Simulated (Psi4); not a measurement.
# SnCl2 (SMILES [Cl][Sn][Cl]): wB97X-V/def2-SVP (core potential)

What is the vertical singlet–triplet gap of SnCl2 at wB97X-V/def2-SVP (core potential)? 

The calculation is run with Psi4 1.11.

1 further run of the same task is left out (set aside as unsound or not needed).

### Step 1. The molecule

SnCl2: 3 atoms, total charge 0, spin state singlet. SMILES: `[Cl][Sn][Cl]`. The coordinates come from a PBE0-D4/def2-TZVP relaxation.

Bond lengths: Cl1–Sn2 2.363 Å, Sn2–Cl3 2.363 Å. Angles: Cl1–Sn2–Cl3 98.4°.

### Step 2. The energy at wB97X-V/def2-SVP (core potential)

cl2sn.inp reads:

```
memory 1600 MB

molecule {
  0 1
  Cl     1.154200     1.220700     0.756000
  Sn    -0.796900     0.518900    -0.376600
  Cl    -0.368200    -1.804500    -0.392600
  symmetry c1
}

set {
  puream               true
  e_convergence        1e-09
  d_convergence        1e-08
  scf_type             pk
  dft_radial_points    99
  dft_spherical_points 590
}

energy("wb97x-v/def2-SVP")
```

On the command line:

```sh
psi4 -i cl2sn.inp -o cl2sn.out -n 1
```

cl2sn.out:

```text
[...]
    !!!  WARNING: ECP capability is in beta. Please check occupations closely.  !!!
[...]
  Running in c1 symmetry.
[...]
  Nuclear repulsion =  210.297974598311555
[...]
  Multiplicity = 1
[...]
  Nalpha       = 28
  Nbeta        = 28
[...]
    Number of basis functions: 62
[...]
   @RKS iter   1: -1134.29980844225679   -1.56291e+00   4.90413e-03 ADIIS/DIIS
[...]
   @RKS iter  11: -1134.35516854116622   -3.63798e-12   6.23810e-09 DIIS
[...]
    Orbital Energies [Eh]
    ---------------------
    Doubly Occupied:
       1A   -101.469746     2A   -101.469705     3A     -9.533987
       4A     -9.533968     5A     -7.292540     6A     -7.292535
       7A     -7.288390     8A     -7.288383     9A     -7.286991
      10A     -7.286982    11A     -5.257615    12A     -3.609470
      13A     -3.603544    14A     -3.599997    15A     -1.192467
      16A     -1.189357    17A     -1.188061    18A     -1.186262
      19A     -1.181293    20A     -0.927886    21A     -0.906906
      22A     -0.595452    23A     -0.462544    24A     -0.436976
      25A     -0.432365    26A     -0.410191    27A     -0.400030
      28A     -0.365998
[...]
  @RKS Final Energy: -1134.35516854116622
   => Energetics <=
    Nuclear Repulsion Energy =            210.2979745983115549
    One-Electron Energy =               -2066.9636734618588889
    Two-Electron Energy =                 777.2489916562893768
    DFT Exchange-Correlation Energy =     -55.1635037054642225
    Empirical Dispersion Energy =           0.0000000000000000
    VV10 Nonlocal Energy =                  0.2250423715559749
    Total Energy =                      -1134.3551685411662220
[...]
 Multipole Moments:
 ------------------------------------------------------------------------------------
     Multipole            Electronic (a.u.)      Nuclear  (a.u.)        Total (a.u.)
 ------------------------------------------------------------------------------------
 L = 1.  Multiply by 2.5417464519 to convert [e a0] to [Debye]
 Dipole X            :        -34.2492524           33.1509764           -1.0982760
 Dipole Y            :         21.2564127          -20.5747249            0.6816878
 Dipole Z            :          0.0000001           -0.0000000            0.0000001
 Magnitude           :                                                    1.2926363
[...]
```

Run time: 11 s. Hardware: 1 thread of Intel Xeon 6975P-C (Granite Rapids), shared host; peak memory 0.47 GiB.

### Step 3. The triplet, same level

input.json reads:

```json
{
 "schema_name": "qcschema_input",
 "schema_version": 1,
 "molecule": {
  "schema_name": "qcschema_molecule",
  "schema_version": 2,
  "symbols": ["Cl", "Sn", "Cl"],
  "geometry": [2.18112189, 2.30678868, 1.42863295, -1.50592275, 0.98057889, -0.71167086, -0.69579716, -3.41001079, -0.74190648],
  "molecular_charge": 0,
  "molecular_multiplicity": 3,
  "fix_symmetry": "c1",
  "fix_com": true,
  "fix_orientation": true
 },
 "driver": "energy",
 "model": {
  "method": "wb97x-v",
  "basis": "def2-SVP"
 },
 "keywords": {
  "reference": "uks",
  "puream": true,
  "e_convergence": 1e-09,
  "d_convergence": 1e-08,
  "scf_type": "pk",
  "dft_radial_points": 99,
  "dft_spherical_points": 590,
  "maxiter": 200
 }
}
```

On the command line:

```sh
psi4 --qcschema input.json -n 1 --memory 1600MB
```

stdout:

```text
[...]
    !!!  WARNING: ECP capability is in beta. Please check occupations closely.  !!!
[...]
  Running in c1 symmetry.
[...]
  Nuclear repulsion =  210.297974702408681
[...]
  Multiplicity = 3
[...]
  Nalpha       = 29
  Nbeta        = 27
[...]
    Number of basis functions: 62
[...]
   @UKS iter   1: -1134.18628037631925   -1.47252e+00   4.61160e-03 DIIS/ADIIS
[...]
   @UKS iter  15: -1134.24455902723207   -7.27596e-12   9.60651e-09 DIIS
[...]
   @S^2 Observed:                2.008741455E+00
[...]
    Orbital Energies [Eh]
    ---------------------
    Alpha Occupied:
       1A   -101.496343     2A   -101.496302     3A     -9.559529
       4A     -9.559510     5A     -7.322423     6A     -7.322421
       7A     -7.312155     8A     -7.312148     9A     -7.311848
      10A     -7.311843    11A     -5.259769    12A     -3.609777
      13A     -3.607582    14A     -3.602156    15A     -1.199301
      16A     -1.192683    17A     -1.187195    18A     -1.186913
      19A     -1.185550    20A     -0.950350    21A     -0.931484
      22A     -0.621776    23A     -0.489209    24A     -0.456916
      25A     -0.452540    26A     -0.432323    27A     -0.419121
      28A     -0.406626    29A     -0.263458
    Alpha Virtual:
[...]
  @UKS Final Energy: -1134.24455902723207
   => Energetics <=
    Nuclear Repulsion Energy =            210.2979747024086805
    One-Electron Energy =               -2066.1402782091072368
    Two-Electron Energy =                 776.5005863660910563
    DFT Exchange-Correlation Energy =     -55.1273823622816508
    Empirical Dispersion Energy =           0.0000000000000000
    VV10 Nonlocal Energy =                  0.2245404756570960
    Total Energy =                      -1134.2445590272320715
[...]
 Multipole Moments:
 ------------------------------------------------------------------------------------
     Multipole            Electronic (a.u.)      Nuclear  (a.u.)        Total (a.u.)
 ------------------------------------------------------------------------------------
 L = 1.  Multiply by 2.5417464519 to convert [e a0] to [Debye]
 Dipole X            :          7.0220642           -7.8797801           -0.8577159
 Dipole Y            :         -2.2334842            2.8179597            0.5844755
 Dipole Z            :          3.5799722           -3.9824089           -0.4024367
 Magnitude           :                                                    1.1132131
[...]
```

The result, in JSON:

```text
{
 "driver": "energy",
 "model": {
  "method": "wb97x-v",
  "basis": "def2-SVP"
 },
 "success": true,
 "return_result": -1134.244559027232,
 "properties": {
  "calcinfo_nbasis": 62,
  "calcinfo_nmo": 62,
  "calcinfo_nalpha": 29,
  "calcinfo_nbeta": 27,
  "calcinfo_natom": 3,
  "nuclear_repulsion_energy": 210.29797470240868,
  "return_energy": -1134.244559027232,
  "scf_one_electron_energy": -2066.1402782091072,
  "scf_two_electron_energy": 776.500586366091,
  "scf_vv10_energy": 0.224540475657096,
  "scf_xc_energy": -55.12738236228165,
  "scf_dipole_moment": [-0.8577158773903255, 0.5844755311998937, -0.40243668123104515],
  "scf_total_energy": -1134.244559027232,
  "scf_iterations": 15
 }
}
```

Run time: 16 s. Hardware: 1 thread of Intel Xeon 6975P-C (Granite Rapids), shared host; peak memory 0.47 GiB.

### Step 4. Summary of results

Level: wB97X-V/def2-SVP (core potential).

| quantity | value |
| --- | --- |
| singlet: total energy | -1134.35517 Eh |
| singlet: dipole moment | 3.29 D |
| singlet: HOMO energy | -9.96 eV |
| singlet: LUMO energy | -1.08 eV |
| singlet: HOMO–LUMO gap | 8.88 eV |
| triplet: total energy | -1134.24456 Eh |
| triplet: dipole moment | 2.83 D |
| triplet: HOMO energy (highest over α and β) | -7.17 eV |
| triplet: LUMO energy (lowest over α and β) | -4.18 eV |
| triplet: ⟨S²⟩ | 2.009 |
| vertical energy of the triplet above the singlet | 3.010 eV |

What this shows: At this shape the triplet lies 3.01 eV (69 kcal/mol) above the singlet.
